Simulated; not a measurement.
# IrRu: a trial structure relaxed

Aim: relax a trial structure of IrRu and see where it ends.

Program: an electronic-structure code. Level of theory: DFT PBE, scalar-relativistic, plane waves, PAW. These are calculated values, not measurements.

### 1 The structure to begin with

It takes space group P6/mmm (No. 191, hexagonal). Conventional cell: a = 3.866 Å, b = 3.866 Å, c = 4.241 Å, α = 90.00°, β = 90.00°, γ = 120.00°. Ru (site symmetry -6m2) has 3 Ru at 2.23 Å and 3 Ir at 2.23 Å as nearest neighbours. Ir (site symmetry 6/mmm) has 2 Ir at 2.12 Å and 6 Ru at 2.23 Å as nearest neighbours. Ir (site symmetry 6/mmm) has 2 Ir at 2.12 Å as nearest neighbours.

Coordinates:

```xyz
4
Lattice="3.8656 0.0000 0.0000 -1.9328 3.3477 0.0000 0.0000 0.0000 4.2414" Properties=species:S:1:pos:R:3 pbc="T T T"
Ru    0.0000    2.2318    2.1207
Ru    1.9328    1.1159    2.1207
Ir    0.0000    0.0000    2.1207
Ir    0.0000    0.0000    0.0000
```

The cell is invented: random cell by space group and Wyckoff sites (P6/mmm, No. 191). Lengths come from tabulated atomic sizes and are only a guess.

### 2 The guess as it stands, on a coarse mesh

Input file input.yaml:

```yaml
crystal:
  lattice:
    - [3.86558449, 0.0, 0.0]
    - [-1.93279225, 3.34769437, 0.0]
    - [0.0, 0.0, 4.24139421]
  atoms:
    - { symbol: Ru, position: [0.33333333, 0.66666667, 0.5] }
    - { symbol: Ru, position: [0.66666667, 0.33333333, 0.5] }
    - { symbol: Ir, position: [0.0, 0.0, 0.5] }
    - { symbol: Ir, position: [0.0, 0.0, 0.0] }
basis:
  ecutwfc: 420
kpoints:
  mp_grid: { grid: [6, 6, 4] }
hamiltonian:
  xc: pbe
scf:
  occupations: { method: gaussian, width: 0.1 }
  lower_state_search: "off"
output:
  forces: true
  stress: true
  eigenvalues: true
```

On the command line:

```console
$ dft run input.yaml --threads 1 --pin off --max-ram 2560MiB --backend cpu --events-out ev --progress --plain --runs-dir out
```

The log of the run, cut to the lines that bear on the results:

```text
Warning: RAYON_NUM_THREADS=1 ignored (pool sized by the plan → 1); use --threads N
[...]
Pseudopotentials: kind: paw
Pseudopotential: Ru, paw, valence charge 16, recommended cutoff 420 eV (normal), Ru.paw
Pseudopotential: Ir, paw, valence charge 17, recommended cutoff 420 eV (normal), Ir.paw
Functional definition: PBE
[...]
Crystal: 4 atoms, lattice volume = 54.887 Å³
Basis set: ecut = 420 eV, 1083 PW (Γ), exchange–correlation on 54×54×60 points (8 copies of the dense FFT grid, shifted against one another)
Bands: 40, of which v1, the nominal top of the filled ones, is band 33 counted from 1 (32 counted from 0)
Symmetry: 24 space group operations
Space group: P6/mmm (ITA 191), of the structure as read, at distance tolerance 3.8e-5 Å
[...]
SCF converged after 7 iterations
Free energy (F): -35610.991076 eV
[...]
E sigma→0 (E₀):  -35610.984612 eV
Entropy (-TS):   -0.012927 eV (-3.232 meV/atom)
Fermi energy:    25.166572 eV
[...]
--- Forces (eV/Å), atoms counted from 1 ---
  atom   1  Ru     0.00000000    -0.00000000     0.00000000
  atom   2  Ru    -0.00000000     0.00000000     0.00000000
  atom   3  Ir    -0.00000000    -0.00000000     0.00000000
  atom   4  Ir     0.00000000    -0.00000000     0.00000000
[...]
--- Stress (GPa, compression-positive) ---
      200.125956      -0.000000       0.000000
       -0.000000     200.125956       0.000000
        0.000000       0.000000     125.691163
  P = ⅓ Tr σ = 175.3144 GPa (1753.144 kbar)
--- Band table (eV; the first three rows and the last of 21) ---
[...]
```

Wall time 2 s (1 thread of Arm Neoverse V2, shared host); peak memory 0.33 GiB.

The probe gives pressure 175.3 GPa, largest force 0.00 eV/Å, gap on this mesh none (metal). A cheap, loose relaxation comes first.

### 3 Coarse relaxation

Edit input.yaml of step 2 so:

```diff
@@ -23 +23,6 @@
   eigenvalues: true
+relax:
+  adjacent_minimum: "off"
+  f_tol: 0.04
+  max_steps: 70
+  cell: { stress_tol: 0.4 }
```

On the command line:

```console
$ dft run input.yaml --threads 1 --pin off --max-ram 2560MiB --backend cpu --events-out ev --progress --plain --runs-dir out
```

The log of the run:

```text
Warning: RAYON_NUM_THREADS=1 ignored (pool sized by the plan → 1); use --threads N
Engine: dft, aarch64-unknown-linux-gnu
Pseudopotentials: kind: paw
Pseudopotential: Ru, paw, valence charge 16, recommended cutoff 420 eV (normal), Ru.paw
Pseudopotential: Ir, paw, valence charge 17, recommended cutoff 420 eV (normal), Ir.paw
Functional definition: PBE
  parameter kappa = 0.804
  parameter beta = 0.06672455060314922
  exchange = pbe_x(kappa = kappa, mu = beta*pi^2/3)
  correlation = pbe_c(beta = beta)
Crystal: 4 atoms, lattice volume = 54.887 Å³
Basis set: ecut = 420 eV, 1083 PW (Γ), exchange–correlation on 54×54×60 points (8 copies of the dense FFT grid, shifted against one another)
Bands: 40, of which v1, the nominal top of the filled ones, is band 33 counted from 1 (32 counted from 0)
Symmetry: 24 space group operations
Space group: P6/mmm (ITA 191), of the structure as read, at distance tolerance 3.8e-5 Å
k-points: 21 of 144
Non-local potential: Ru, projectors of the file, l = 0: 3, l = 1: 2, l = 2: 2, l = 3: 1
Non-local potential: Ir, projectors of the file, l = 0: 3, l = 1: 2, l = 2: 2, l = 3: 1
PAW form: soft (Blöchl's): semilocal exchange-correlation on the pseudo side does not see the compensation charge
PAW one-centre angular grid: Ru, 590 points (default); XC on 64 Gauss nodes
PAW one-centre angular grid: Ir, 590 points (default); XC on 64 Gauss nodes
Initial density: superposition of atomic densities (neutral atoms: chi_scale 0, normalization atom), corrected by the library's trained network
Initial wavefunctions: pseudopotential atomic-orbital guess
Functional: x = pbe(κ = 0.804, μ = 0.2195149727645171), c = pbe(β = 0.06672455060314922)
SCF iter   1: F=—  HF=-35611.066613 eV  |F-HF|=—  |Δ(HF+E_count)|=         —  Δρ=2.45e-2  dr2=4.94e-1  ethr=1.77e-3  ⟨swp⟩=6.0  Hψ=3154  notcnv=0
preconditioner: auto → Resta (q_TF=auto, 2.813 Å⁻¹)  ε∞=16.0  [insulator: Δε(μ)=0.168 eV  Ē_g=7.557 eV  σ=0.100 eV  W_gap=0.73  n_scr=20 (ndim 8)  ℏωp=29.2 eV  f_vac=0.000  D(μ)=1.54/eV (n_scr^D=8)  ε∞_Penn≈16.0]
SCF iter   2: F=—  HF=-35611.016964 eV  |F-HF|=—  |Δ(HF+E_count)|=   4.96e-2  Δρ=1.29e-2  dr2=1.48e-1  ethr=7.49e-4  ⟨swp⟩=1.1  Hψ=1012  notcnv=0
SCF iter   3: F=—  HF=-35610.991460 eV  |F-HF|=—  |Δ(HF+E_count)|=   2.55e-2  Δρ=1.87e-3  dr2=3.24e-3  ethr=2.24e-4  ⟨swp⟩=2.0  Hψ=1042  notcnv=0
SCF iter   4: F=—  HF=-35610.991073 eV  |F-HF|=—  |Δ(HF+E_count)|=   3.87e-4  Δρ=5.86e-4  dr2=3.40e-4  ethr=4.91e-6  ⟨swp⟩=2.0  Hψ=1260  notcnv=0  defer=5
SCF iter   5: F=—  HF=-35610.991057 eV  |F-HF|=—  |Δ(HF+E_count)|=   1.51e-5  Δρ=2.29e-4  dr2=3.39e-5  ethr=5.15e-7  ⟨swp⟩=2.0  Hψ=1046  notcnv=0  defer=5
SCF iter   6: F=—  HF=-35610.991076 eV  |F-HF|=—  |Δ(HF+E_count)|=   1.81e-5  Δρ=4.51e-5  dr2=1.14e-6  ethr=5.14e-8  ⟨swp⟩=2.1  Hψ=1135  notcnv=0  defer=5
SCF iter   7: F=-35610.991076 eV  HF=-35610.991076 eV  |F-HF|=1.37e-8  |Δ(HF+E_count)|=   7.67e-8  Δρ=8.87e-6  dr2=3.43e-8  ethr=1.52e-10  ⟨swp⟩=10.5  Hψ=3938  notcnv=0
SCF 1 converged in 7 iterations: F = -35610.991076 eV  dr2 = 3.43e-8
relax step   1: F+E_penalty+E_count = -35610.99107563 eV  Δ(F+E_penalty+E_count) = +0.000e0 eV  max|allowed force component| = 4.973e-17 eV/Å  Δτ_max = 0.0000 Å  P = +175.314 GPa  Ω = 54.887 Å³  (7 SCF iters, dr2 threshold 1.00e-7 eV, accepted)
Crystal: 4 atoms, lattice volume = 62.487 Å³
Basis set: ecut = 420 eV, 1215 PW (Γ), exchange–correlation on 54×54×60 points (8 copies of the dense FFT grid, shifted against one another)
Initial density: handed on by an earlier stage of this run
Initial wavefunctions: those handed on with the density
iter 1 solved again at ethr=4.11e-4 eV; its pass at ethr=3.10e-3 eV (dr2=2.71e-1 eV) is discarded
SCF iter   1: F=—  HF=-35617.202314 eV  |F-HF|=—  |Δ(HF+E_count)|=         —  Δρ=1.51e-2  dr2=2.70e-1  ethr=4.11e-4  ⟨swp⟩=1.1  Hψ=4238  notcnv=0
preconditioner: auto → Kerker (q_TF=auto, 2.753 Å⁻¹)  [metal: Δε(μ)=0.032 eV  Ē_g=6.474 eV  σ=0.100 eV  W_gap=0.18  n_scr=20 (ndim 8)  ℏωp=27.4 eV  f_vac=0.007  D(μ)=4.94/eV (n_scr^D=58)]
SCF iter   2: F=—  HF=-35617.177404 eV  |F-HF|=—  |Δ(HF+E_count)|=   2.49e-2  Δρ=7.34e-3  dr2=7.88e-2  ethr=4.09e-4  ⟨swp⟩=1.0  Hψ=840  notcnv=0
SCF iter   3: F=—  HF=-35617.165206 eV  |F-HF|=—  |Δ(HF+E_count)|=   1.22e-2  Δρ=1.75e-3  dr2=4.73e-3  ethr=1.19e-4  ⟨swp⟩=1.7  Hψ=950  notcnv=0
SCF iter   4: F=—  HF=-35617.164214 eV  |F-HF|=—  |Δ(HF+E_count)|=   9.92e-4  Δρ=5.65e-4  dr2=3.39e-4  ethr=7.17e-6  ⟨swp⟩=1.9  Hψ=1033  notcnv=0
SCF iter   5: F=—  HF=-35617.164221 eV  |F-HF|=—  |Δ(HF+E_count)|=   6.11e-6  Δρ=2.12e-4  dr2=3.42e-5  ethr=5.13e-7  ⟨swp⟩=2.0  Hψ=1052  notcnv=0
SCF iter   6: F=—  HF=-35617.164231 eV  |F-HF|=—  |Δ(HF+E_count)|=   1.01e-5  Δρ=4.35e-5  dr2=1.21e-6  ethr=5.17e-8  ⟨swp⟩=2.0  Hψ=1080  notcnv=0
SCF iter   7: F=-35617.164231 eV  HF=-35617.164231 eV  |F-HF|=1.15e-8  |Δ(HF+E_count)|=   7.15e-7  Δρ=1.04e-5  dr2=4.98e-8  ethr=6.06e-10  ⟨swp⟩=6.5  Hψ=3297  notcnv=0
SCF 2 converged in 7 iterations: F = -35617.164231 eV  dr2 = 4.98e-8
relax step   2: F+E_penalty+E_count = -35617.16423132 eV  Δ(F+E_penalty+E_count) = -6.173e0 eV  max|allowed force component| = 1.330e-17 eV/Å  Δτ_max = 0.0000 Å  P = +86.795 GPa  Ω = 62.487 Å³  energy of the carried Pulay correction = -5.381e-3 eV  (7 SCF iters, dr2 threshold 4.00e-7 eV, accepted)
Crystal: 4 atoms, lattice volume = 70.934 Å³
Basis set: ecut = 420 eV, 1413 PW (Γ), exchange–correlation on 54×54×60 points (8 copies of the dense FFT grid, shifted against one another)
iter 1 solved again at ethr=2.90e-4 eV; its pass at ethr=3.10e-3 eV (dr2=1.91e-1 eV) is discarded
SCF iter   1: F=—  HF=-35620.247536 eV  |F-HF|=—  |Δ(HF+E_count)|=         —  Δρ=1.21e-2  dr2=1.92e-1  ethr=2.90e-4  ⟨swp⟩=1.7  Hψ=3989  notcnv=0
preconditioner: auto → LDOS  [metal: Δε(μ)=0.049 eV  Ē_g=5.552 eV  σ=0.100 eV  W_gap=0.27  n_scr=20 (ndim 8)  ℏωp=25.7 eV  f_vac=0.026  D(μ)=5.25/eV (n_scr^D=58)  β→1.0]
SCF iter   2: F=—  HF=-35620.235355 eV  |F-HF|=—  |Δ(HF+E_count)|=   1.22e-2  Δρ=1.00e-2  dr2=4.35e-2  ethr=2.90e-4  ⟨swp⟩=2.0  Hψ=1322  notcnv=0
SCF iter   3: F=—  HF=-35620.224968 eV  |F-HF|=—  |Δ(HF+E_count)|=   1.04e-2  Δρ=2.87e-3  dr2=1.17e-2  ethr=6.59e-5  ⟨swp⟩=2.4  Hψ=1454  notcnv=0
SCF iter   4: F=—  HF=-35620.223942 eV  |F-HF|=—  |Δ(HF+E_count)|=   1.03e-3  Δρ=6.08e-4  dr2=4.45e-4  ethr=1.77e-5  ⟨swp⟩=1.1  Hψ=878  notcnv=0
SCF iter   5: F=—  HF=-35620.223893 eV  |F-HF|=—  |Δ(HF+E_count)|=   4.97e-5  Δρ=1.18e-4  dr2=1.09e-5  ethr=6.75e-7  ⟨swp⟩=1.7  Hψ=925  notcnv=0
SCF iter   6: F=—  HF=-35620.223890 eV  |F-HF|=—  |Δ(HF+E_count)|=   2.62e-6  Δρ=2.85e-5  dr2=4.84e-7  ethr=1.64e-8  ⟨swp⟩=2.0  Hψ=1203  notcnv=0
SCF iter   7: F=-35620.223890 eV  HF=-35620.223890 eV  |F-HF|=7.00e-9  |Δ(HF+E_count)|=   2.02e-8  Δρ=5.83e-6  dr2=1.32e-8  ethr=6.06e-10  ⟨swp⟩=7.4  Hψ=3142  notcnv=0
SCF 3 converged in 7 iterations: F = -35620.223890 eV  dr2 = 1.32e-8
relax step   3: F+E_penalty+E_count = -35620.22389001 eV  Δ(F+E_penalty+E_count) = -3.060e0 eV  max|allowed force component| = 1.128e-17 eV/Å  Δτ_max = 0.0000 Å  P = +32.422 GPa  Ω = 70.934 Å³  energy of the carried Pulay correction = -1.061e-2 eV  (7 SCF iters, dr2 threshold 4.00e-7 eV, accepted)
[... 11 lines left out ...]
relax step   4: F+E_penalty+E_count = -35620.98790495 eV  Δ(F+E_penalty+E_count) = -7.640e-1 eV  max|allowed force component| = 1.590e-17 eV/Å  Δτ_max = 0.0000 Å  P = +7.809 GPa  Ω = 77.117 Å³  energy of the carried Pulay correction = -1.401e-2 eV  (6 SCF iters, dr2 threshold 4.00e-7 eV, accepted)
[... 10 lines left out ...]
relax step   5: F+E_penalty+E_count = -35621.04844350 eV  Δ(F+E_penalty+E_count) = -6.054e-2 eV  max|allowed force component| = 9.514e-18 eV/Å  Δτ_max = 0.0000 Å  P = -0.341 GPa  Ω = 79.663 Å³  energy of the carried Pulay correction = -1.533e-2 eV  (6 SCF iters, dr2 threshold 4.00e-7 eV, accepted)
[... 8 lines left out ...]
relax step   6: F+E_penalty+E_count = -35621.05082835 eV  Δ(F+E_penalty+E_count) = -2.385e-3 eV  max|allowed force component| = 1.915e-17 eV/Å  Δτ_max = 0.0000 Å  P = -0.060 GPa  Ω = 79.614 Å³  energy of the carried Pulay correction = -1.530e-2 eV  (4 SCF iters, dr2 threshold 4.00e-7 eV, accepted)
[... 13 lines left out ...]
relax step   7: F+E_penalty+E_count = -35621.21153364 eV  Δ(F+E_penalty+E_count) = -1.607e-1 eV  max|allowed force component| = 2.776e-17 eV/Å  Δτ_max = 0.0000 Å  P = +3.889 GPa  Ω = 79.614 Å³  stress off target by 4.53e0 GPa  SCF on the basis re-selected at this cell (its energy is not comparable with the rows above)  (8 SCF iters)
[... 10 lines left out ...]
relax step   8: F+E_penalty+E_count = -35621.23142569 eV  Δ(F+E_penalty+E_count) = -1.989e-2 eV  max|allowed force component| = 1.388e-17 eV/Å  Δτ_max = 0.0000 Å  P = +0.788 GPa  Ω = 80.956 Å³  energy of the carried Pulay correction = -5.385e-4 eV  (5 SCF iters, dr2 threshold 4.00e-7 eV, accepted)
[... 9 lines left out ...]
relax step   9: F+E_penalty+E_count = -35621.23221140 eV  Δ(F+E_penalty+E_count) = -7.857e-4 eV  max|allowed force component| = 3.498e-17 eV/Å  Δτ_max = 0.0000 Å  P = +0.033 GPa  Ω = 81.304 Å³  energy of the carried Pulay correction = -6.938e-4 eV  (4 SCF iters, dr2 threshold 4.00e-7 eV, accepted)
iter 1 solved again at ethr=1.33e-7 eV; its pass at ethr=3.10e-3 eV (dr2=8.80e-5 eV) is discarded
SCF iter   1: F=—  HF=-35621.232745 eV  |F-HF|=—  |Δ(HF+E_count)|=         —  Δρ=8.78e-5  dr2=6.36e-7  ethr=1.33e-7  ⟨swp⟩=3.7  Hψ=5384  notcnv=0
preconditioner: auto → LDOS  [metal: Δε(μ)=0.066 eV  Ē_g=4.693 eV  σ=0.100 eV  W_gap=0.33  n_scr=20 (ndim 8)  ℏωp=24.0 eV  f_vac=0.045  D(μ)=4.93/eV (n_scr^D=58)  β→1.0]
SCF iter   2: F=—  HF=-35621.232780 eV  |F-HF|=—  |Δ(HF+E_count)|=   3.49e-5  Δρ=1.41e-5  dr2=7.92e-8  ethr=9.64e-10  ⟨swp⟩=2.0  Hψ=1532  notcnv=0
SCF iter   3: F=—  HF=-35621.232780 eV  |F-HF|=—  |Δ(HF+E_count)|=   2.02e-8  Δρ=7.37e-6  dr2=2.40e-8  ethr=1.20e-10  ⟨swp⟩=2.0  Hψ=1529  notcnv=0
SCF iter   4: F=-35621.232780 eV  HF=-35621.232780 eV  |F-HF|=5.02e-10  |Δ(HF+E_count)|=   1.46e-9  Δρ=1.33e-6  dr2=1.05e-9  ethr=3.88e-12  ⟨swp⟩=3.6  Hψ=3463  notcnv=0
SCF 10 converged in 4 iterations: F = -35621.232780 eV  dr2 = 1.05e-9
relax step  10: F+E_penalty+E_count = -35621.23278002 eV  Δ(F+E_penalty+E_count) = -5.686e-4 eV  max|allowed force component| = 3.787e-17 eV/Å  Δτ_max = 0.0000 Å  P = +0.006 GPa  Ω = 81.304 Å³  stress off target by 1.35e-2 GPa  SCF on the basis re-selected at this cell (its energy is not comparable with the rows above)  (4 SCF iters)
basis re-selected at this cell: Δ(F+E_penalty+E_count) = -5.686e-4 eV, ΔP = -0.027 GPa vs the last step (what re-selecting the basis moved, of the pressure what is left beyond the Pulay correction that the steps carried, after the strain that the cell walked since its last selection, with what the two solves' SCF thresholds leave and, on support functions, any second-order correction that the steps lacked; it is no measure of the basis error at this ecutwfc). This SCF's stress stands 1.35e-2 GPa from its target on what of the cell is left free (relax.cell.stress_tol is 4.00e-1 GPa) and its largest allowed force component is 3.79e-17 eV/Å (relax.f_tol is 4.00e-2 eV/Å): within both
SCF converged after 4 iterations
Free energy (F): -35621.232780 eV
Harris-Foulkes:  -35621.232780 eV  (|F-HF|=5.02e-10)
Internal energy: -35621.208108 eV  (E = F + TS)
E sigma→0 (E₀):  -35621.220444 eV
Entropy (-TS):   -0.024672 eV (-6.168 meV/atom)
Fermi energy:    15.041383 eV
--- Per-component energies (eV) ---
  E_band       = -864.944085
  E_kinetic    = 2268.557705
  E_local      = -7856.457654  (includes V_loc(G=0)·N_el)
  E_nonlocal   = 840.008687
  E_hartree    = 2931.032417
  E_xc         = -909.165510
  E_vxc        = -1067.767020  (∫ρ·V_xc dr)
  E_paw        = -25371.198075  (= ΣΔE_a)
  E_vpaw       = -911.352031  (= ΣTr[D̂ρ^β])
  E_aug_tail   = -0.000250  (compensation charges beyond the density's cutoff)
  E_ewald      = -7523.985428
  E_smearing   = -0.024672  (= −TS)
  E_closure    = -0.000000  (closes the sum)
  Σ components = -35621.232780   (vs F -35621.232780, Δ=0.00e0)
--- Forces (eV/Å), atoms counted from 1 ---
  atom   1  Ru     0.00000000    -0.00000000    -0.00000000
  atom   2  Ru    -0.00000000     0.00000000     0.00000000
  atom   3  Ir     0.00000000     0.00000000     0.00000000
  atom   4  Ir     0.00000000     0.00000000     0.00000000
  max |Σ_I F_I| component: 2.10e-30 eV/Å
--- Stress (GPa, compression-positive) ---
        0.013519       0.000000       0.000000
        0.000000       0.013519      -0.000000
        0.000000      -0.000000      -0.008553
  P = ⅓ Tr σ = 0.0062 GPa (0.062 kbar)
--- Band table (eV; the first three rows and the last of 21) ---
  k-point 0: bands = ["-77.7468", "-76.5819", "-57.6073", "-57.4644", "-35.3306", "-34.5988", "-34.5988", "-33.5775", "-33.1724", "-33.1724", "-27.8837", "-27.8837", "-27.4878", "-27.3598", "-27.3241", "-27.3241", "7.1562", "8.3865", "9.8494", "9.8494", "11.5845", "11.5845", "11.6382", "12.4649", "12.4649", "12.7484", "12.7484", "12.9511", "12.9511", "14.1688", "14.1688", "14.8181", "15.2145", "15.2145", "16.2885", "16.3115", "16.3199", "16.3199", "21.7469", "21.7469"]
  k-point 1: bands = ["-77.7449", "-76.5842", "-57.6073", "-57.4644", "-35.1340", "-34.5962", "-34.5962", "-33.8032", "-33.1757", "-33.1757", "-27.8837", "-27.8837", "-27.4881", "-27.3599", "-27.3241", "-27.3241", "7.7555", "8.9867", "10.3085", "10.3085", "11.6608", "11.6608", "11.8264", "12.3205", "12.3205", "12.4952", "12.4952", "12.9723", "12.9723", "14.3470", "14.3470", "14.4434", "14.6651", "14.6651", "14.9289", "15.8181", "15.8780", "15.8780", "22.7974", "22.8981"]
  k-point 2: bands = ["-77.7429", "-76.5866", "-57.6073", "-57.4644", "-34.8279", "-34.5936", "-34.5936", "-34.1384", "-33.1790", "-33.1790", "-27.8837", "-27.8837", "-27.4884", "-27.3601", "-27.3241", "-27.3241", "8.1028", "11.2319", "11.2319", "11.4200", "11.4623", "11.7268", "11.7268", "11.7836", "11.7836", "12.2406", "12.2406", "12.5819", "12.9789", "12.9789", "13.9534", "13.9534", "14.1685", "14.4941", "14.4941", "15.0459", "15.7326", "15.7326", "23.5145", "23.7733"]
  k-point 20: bands = ["-77.7428", "-76.5866", "-57.5367", "-57.5367", "-34.8272", "-34.5888", "-34.5888", "-34.1384", "-33.1795", "-33.1795", "-27.9510", "-27.5977", "-27.5977", "-27.4251", "-27.4251", "-27.2747", "9.3575", "9.5168", "9.5168", "10.7243", "10.7243", "10.9733", "11.8311", "12.1098", "12.1098", "12.8316", "13.8696", "13.8696", "14.1187", "14.1717", "14.1717", "14.7917", "14.7917", "15.3604", "15.8250", "15.9469", "15.9469", "16.2447", "16.7965", "16.7965"]
--- Relaxed structure (8 steps of the walk, 8 accepted, 2 SCFs on fresh bases) ---
  F+E_penalty+E_count = -35621.23278002 eV   max|allowed force component| = 3.787e-17 eV/Å   (the final SCF, on the basis selected at the relaxed cell)
  cell:  # Å, volume = 81.3041 Å³
    - [4.465356816527377, 3.334650995066803e-9, 0.0]
    - [-2.232678411151581, 3.8671124384073923, 0.0]
    - [0.0, 0.0, 4.708355587889405]
  atoms:
    - { symbol: Ru, position: [0.33333333333333326, 0.6666666666666663, 0.4999999999999999] }
    - { symbol: Ru, position: [0.6666666666666666, 0.33333333333333326, 0.4999999999999999] }
    - { symbol: Ir, position: [-2.2658603004544016e-35, -2.3146852437404015e-35, 0.4999999999999999] }
    - { symbol: Ir, position: [-5.394230967638923e-35, -4.322243965463702e-35, 0.0] }
```

Run time: 25 s. Hardware: 1 thread of Arm Neoverse V2, shared host; peak memory 0.37 GiB.

The steps of the relaxation:

| step | E - E(step 1) (eV/cell) | largest force component (eV/Å) | pressure (GPa) | volume (Å³) |
| --- | --- | --- | --- | --- |
| 1 | 0.0000 | 0.0000 | 175.31 | 54.89 |
| 2 | -6.1732 | 0.0000 | 86.80 | 62.49 |
| 3 | -9.2328 | 0.0000 | 32.42 | 70.93 |
| 4 | -9.9968 | 0.0000 | 7.81 | 77.12 |
| 5 | -10.0574 | 0.0000 | -0.34 | 79.66 |
| 6 | -10.0598 | 0.0000 | -0.06 | 79.61 |
| 7 | -10.2205 | 0.0000 | 3.89 | 79.61 |
| 8 | -10.2404 | 0.0000 | 0.79 | 80.96 |
| 9 | -10.2411 | 0.0000 | 0.03 | 81.30 |
| 10 | -10.2417 | 0.0000 | 0.01 | 81.30 |

Step 1 is the start. Steps 7, 10 each repeat the geometry before them on a plane-wave basis chosen anew, so the energy can jump there without any move.

|  | before | after | change |
| --- | --- | --- | --- |
| a (Å) | 3.866 | 4.465 | +15.5 % |
| b (Å) | 3.866 | 4.465 | +15.5 % |
| c (Å) | 4.241 | 4.708 | +11.0 % |
| volume (Å³/atom) | 13.72 | 20.33 | +48.1 % |
| shortest distance (Å) | 2.121 | 2.354 | +11.0 % |
| space group (0.01 Å) | P6/mmm | P6/mmm | same |

Forces and stress were held to the start's 24 operations: a distortion of lower symmetry was not tested.

### 4 Spin check on a coarse mesh

Input file input.yaml:

```yaml
crystal:
  lattice:
    - [4.4653568165, 0.0, 0.0]
    - [-2.2326784083, 3.8671124401, 0.0]
    - [0.0, 0.0, 4.7083555879]
  atoms:
    - { symbol: Ru, position: [0.3333333333, 0.6666666667, 0.5], spin: 1.0 }
    - { symbol: Ru, position: [0.6666666667, 0.3333333333, 0.5], spin: 1.0 }
    - { symbol: Ir, position: [0.0, 0.0, 0.5], spin: 1.0 }
    - { symbol: Ir, position: [0.0, 0.0, 0.0], spin: 1.0 }
basis:
  ecutwfc: 420
kpoints:
  mp_grid: { grid: [6, 6, 4] }
hamiltonian:
  xc: pbe
scf:
  occupations: { method: gaussian, width: 0.1 }
  lower_state_search: "off"
output:
  forces: true
  stress: true
  eigenvalues: true
  populations: true
magnetization:
  spin_polarized: true
```

On the command line:

```console
$ dft run input.yaml --threads 1 --pin off --max-ram 2560MiB --backend cpu --events-out ev --progress --plain --runs-dir out
```

The log of the run, cut to the lines that bear on the results:

```text
[...]
SCF converged after 21 iterations
Magnetization: 0.0000 μB (33.0000 up, 33.0000 down)
Absolute magnetization: 0.0000 μB (∫|ρ↑−ρ↓|, with the PAW one-centre terms)
Spin contamination: 0.0000 ħ² per cell (⟨S²⟩ above its minimum at these occupations)
[...]
        0.013516       0.000000      -0.000000
        0.000000       0.013516      -0.000000
       -0.000000      -0.000000      -0.008590
  P = ⅓ Tr σ = 0.0061 GPa (0.061 kbar)
--- Band table (eV; the first three rows and the last of 42) ---
[...]
--- Löwdin populations: 4 sites ---
  site symbol       q [e]    m [muB]
     0     Ru     15.9999     0.0000
     1     Ru     15.9999     0.0000
     2     Ir     16.7708    -0.0000
     3     Ir     16.8316    -0.0000
  spilling = 0.006029 (of n_electrons = 66.000000)
```

Run time: 13 s. Hardware: 1 thread of Arm Neoverse V2, shared host; peak memory 0.41 GiB.

Site by site:

| atom | Löwdin electrons |
| --- | --- |
| Ru1 | 16.00 |
| Ru2 | 16.00 |
| Ir3 | 16.77 |
| Ir4 | 16.83 |

The Löwdin counts miss 0.40 of the 66 electrons, which the atomic orbitals do not span, so they are no charges.

The same cell is solved with trial moments on Ir and Ru. The largest site moment that stays is 0.00 μB and the cell's total 0.00 μB. The workflow keeps spin only above 0.25 μB on a site, so the next run goes without spin.

(Continued in part 2 of 2.)
